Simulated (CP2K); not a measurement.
# PBE/TZV2P-MOLOPT-PBE-GTH (core potential) run of GeTe (SMILES [Ge][Te])

What is the vertical ionisation energy of GeTe at PBE/TZV2P-MOLOPT-PBE-GTH (core potential)? 

Program for the calculation: CP2K 2026.2.

5 further runs of the same task are left out: 2 that didn't finish, 3 set aside as unsound or not needed.

### Step 1. The system as given

GeTe: 2 atoms, total charge 0, spin state singlet. SMILES: `[Ge][Te]`. The bond length is the measured one.

Bond lengths: Ge1–Te2 2.340 Å.

### Step 2. A single-point energy at PBE/TZV2P-MOLOPT-PBE-GTH (core potential)

job.inp reads:

```
&GLOBAL
  PROJECT job
  RUN_TYPE ENERGY
  PRINT_LEVEL MEDIUM
&END GLOBAL

&FORCE_EVAL
  METHOD QUICKSTEP
  &DFT
    BASIS_SET_FILE_NAME BASIS_MOLOPT_UZH
    POTENTIAL_FILE_NAME POTENTIAL_UZH
    ! Quickstep
    &QS
      METHOD GPW
      EPS_DEFAULT 1.0E-10
    &END QS
    ! real-space grids
    &MGRID
      CUTOFF 400
      REL_CUTOFF 50
      NGRIDS 4
    &END MGRID
    ! no periodic images
    &POISSON
      PERIODIC NONE
      POISSON_SOLVER MULTIPOLE
    &END POISSON
    &SCF
      SCF_GUESS ATOMIC
      EPS_SCF 1.0E-06
      MAX_SCF 80
      ADDED_MOS 5
      &DIAGONALIZATION
        ALGORITHM STANDARD
      &END DIAGONALIZATION
      &MIXING
        METHOD BROYDEN_MIXING
        ALPHA 0.4
        NBUFFER 8
      &END MIXING
    &END SCF
    ! exchange and correlation
    &XC
      &XC_FUNCTIONAL PBE
      &END XC_FUNCTIONAL
    &END XC
    &PRINT
      &MOMENTS
        PERIODIC F
        REFERENCE COM
        MAX_MOMENT 1
      &END MOMENTS
      &MO ON
        ENERGIES T
        OCCUPATION_NUMBERS T
        NDIGITS 6
        &EACH
          QS_SCF 0
        &END EACH
        ADD_LAST NUMERIC
      &END MO
      &HIRSHFELD OFF
      &END HIRSHFELD
    &END PRINT
  &END DFT
  &SUBSYS
    &CELL
      ABC 7 7 9.3
      PERIODIC NONE
    &END CELL
    &COORD
      Ge     0.000000     0.000000     0.000000
      Te     0.000000     0.000000     2.340165
    &END COORD
    &TOPOLOGY
      &CENTER_COORDINATES
      &END CENTER_COORDINATES
    &END TOPOLOGY
    &KIND Ge
      BASIS_SET TZV2P-MOLOPT-PBE-GTH-q4
      POTENTIAL GTH-PBE-q4
    &END KIND
    &KIND Te
      BASIS_SET TZV2P-MOLOPT-PBE-GTH-q6
      POTENTIAL GTH-PBE-q6
    &END KIND
  &END SUBSYS
&END FORCE_EVAL
```

The run is started by

```
OMP_NUM_THREADS=1 cp2k.psmp -i job.inp > job.out 2>&1
```

Standard output:

```text
CP2K| version string:                                       CP2K version 2026.2
[...]
 GLOBAL| Method name                                                        CP2K
[...]
 GLOBAL| Run type                                                         ENERGY
[...]
 DFT| Spin restricted Kohn-Sham (RKS) calculation                            RKS
 DFT| Multiplicity                                                             1
[...]
 DFT| Charge                                                                   0
[...]
 FUNCTIONAL| PBE:
 QS| Method:                                                                 GPW
[...]
 QS| Density cutoff [a.u.]:                                                200.0
[...]
 QS| Relative density cutoff [a.u.]:                                        25.0
[...]
                             - Atoms:                                          2
[...]
                             - Spherical basis functions:                     58
[...]
 Number of electrons:                                                         10
[...]
     1 NoMix/Diag. 0.40E+00    0.6     0.69850188       -11.9528472041 -1.20E+01
[...]
    15 Broy./Diag. 0.40E+00    0.8     0.00000067       -12.0414998808  1.86E-06
  *** SCF run converged in    15 steps ***
[...]
  Overlap energy of the core charge distribution:               0.00000011362010
  Self energy of the core charge distribution:                -26.01310839444373
  Core Hamiltonian energy:                                      5.38653967327771
  Hartree energy:                                              11.42448363327236
  Exchange-correlation energy:                                 -2.83941490652001
  Total energy:                                               -12.04149988079358
[...]
                     Mulliken Population Analysis
 #  Atom  Element  Kind  Atomic population                           Net charge
       1     Ge       1          3.945994                              0.054006
       2     Te       2          6.054006                             -0.054006
 # Total charge                             10.000000                  0.000000
[...]
  Dipole moment [Debye]
    X= -0.5625385E-11 Y= -0.5639317E-11 Z= -0.9989588E+00  Total=      0.9989588
 ENERGY| Total FORCE_EVAL ( QS ) energy [hartree]            -12.041499880793577
[...]
```

Wall time 12 s (1 thread of Arm Neoverse V1, shared host); peak memory 0.78 GiB.

### Step 3. The doublet cation, same level

run.inp reads:

```
&GLOBAL
 PROJECT run
 RUN_TYPE ENERGY
 PRINT_LEVEL MEDIUM
&END

&FORCE_EVAL
 METHOD Quickstep
 &DFT
  BASIS_SET_FILE_NAME BASIS_MOLOPT_UZH
  POTENTIAL_FILE_NAME POTENTIAL_UZH
  CHARGE 1
  MULTIPLICITY 2
  UKS T
  ! Quickstep
  &QS
   METHOD GPW
   EPS_DEFAULT 1.0E-10
  &END
  ! real-space grids
  &MGRID
   CUTOFF 400
   REL_CUTOFF 50
   NGRIDS 4
  &END
  ! isolated system
  &POISSON
   PERIODIC NONE
   POISSON_SOLVER MULTIPOLE
  &END
  ! SCF settings
  &SCF
   SCF_GUESS ATOMIC
   EPS_SCF 1.0E-06
   MAX_SCF 40
   &OT ON
    MINIMIZER DIIS
    PRECONDITIONER FULL_SINGLE_INVERSE
   &END
   &OUTER_SCF
    EPS_SCF 1.0E-06
    MAX_SCF 5
   &END
  &END
  ! exchange and correlation
  &XC
   &XC_FUNCTIONAL PBE
   &END
  &END
  ! extra output
  &PRINT
   &MOMENTS
    PERIODIC F
    REFERENCE COM
    MAX_MOMENT 1
   &END
   &MO_CUBES
    NLUMO 1
    NHOMO -1
    WRITE_CUBE F
   &END
   &HIRSHFELD OFF
   &END
  &END
 &END
 &SUBSYS
  ! vacuum box
  &CELL
   ABC [angstrom] 7 7 9.3
   PERIODIC NONE
  &END
  &COORD
   Ge     3.500000     3.500000     3.479918
   Te     3.500000     3.500000     5.820082
  &END
  &KIND Ge
   BASIS_SET TZV2P-MOLOPT-PBE-GTH-q4
   POTENTIAL GTH-PBE-q4
  &END
  &KIND Te
   BASIS_SET TZV2P-MOLOPT-PBE-GTH-q6
   POTENTIAL GTH-PBE-q6
  &END
 &END
&END
```

The run is started by

```
OMP_NUM_THREADS=1 cp2k.psmp run.inp > run.out
```

Standard output:

```text
CP2K| version string:                                       CP2K version 2026.2
[...]
 GLOBAL| Method name                                                        CP2K
[...]
 GLOBAL| Run type                                                         ENERGY
[...]
 DFT| Spin unrestricted (spin-polarized) Kohn-Sham calculation               UKS
 DFT| Multiplicity                                                             2
[...]
 DFT| Charge                                                                   1
[...]
 FUNCTIONAL| PBE:
 QS| Method:                                                                 GPW
[...]
 QS| Density cutoff [a.u.]:                                                200.0
[...]
 QS| Relative density cutoff [a.u.]:                                        25.0
[...]
                             - Atoms:                                          2
[...]
                             - Spherical basis functions:                     58
[...]
 Number of electrons:                                                          5
[...]
     1 OT DIIS     0.80E-01    1.0     0.06421697       -11.3133246879 -1.13E+01
[...]
    28 OT SD       0.80E-01    1.1     0.00000081       -11.7144734371  1.83E-09
  *** SCF run converged in    28 steps ***
[...]
  Overlap energy of the core charge distribution:               0.00000011362172
  Self energy of the core charge distribution:                -26.01310839444373
  Core Hamiltonian energy:                                      5.25450579704664
  Hartree energy:                                              11.65284427055636
  Exchange-correlation energy:                                 -2.60871522384546
  Total energy:                                               -11.71447343706448
[...]
                     Mulliken Population Analysis
 #  Atom  Element  Kind  Atomic population (alpha,beta) Net charge  Spin moment
       1     Ge       1         1.774601     1.654512     0.570886     0.120089
       2     Te       2         3.225399     2.345488     0.429114     0.879911
 # Total charge and spin        5.000000     4.000000     1.000000     1.000000
[...]
  Dipole moment [Debye]
    X= -0.7466804E-04 Y=  0.7031894E-04 Z= -0.1800657E+01  Total=      1.8006567
[...]
 HOMO - LUMO gap [eV] :    0.291509
 ENERGY| Total FORCE_EVAL ( QS ) energy [hartree]            -11.714473437064482
[...]
```

It took 74 s on 1 thread of Arm Neoverse V1, shared host; peak memory 0.58 GiB.

### Step 4. Outcome

Level: PBE/TZV2P-MOLOPT-PBE-GTH (core potential).

| quantity | value |
| --- | --- |
| singlet GeTe: total energy | -12.04150 Eh |
| singlet GeTe: dipole moment | 1.00 D |
| singlet GeTe: HOMO energy | -5.85 eV |
| singlet GeTe: LUMO energy | -2.95 eV |
| singlet GeTe: HOMO–LUMO gap | 2.91 eV |
| doublet cation: total energy | -11.71447 Eh |
| doublet cation: HOMO energy (highest over α and β) | -12.18 eV |
| doublet cation: LUMO energy (lowest over α and β) | -11.89 eV |
| doublet cation: ⟨S²⟩ | 0.755 |
| vertical ionisation energy (to the doublet cation) | 8.899 eV |

**Reading.** Removing an electron at fixed nuclei costs 8.90 eV (859 kJ/mol). The negative HOMO energy of the first species, 5.85 eV, lies 3.04 eV below that difference.
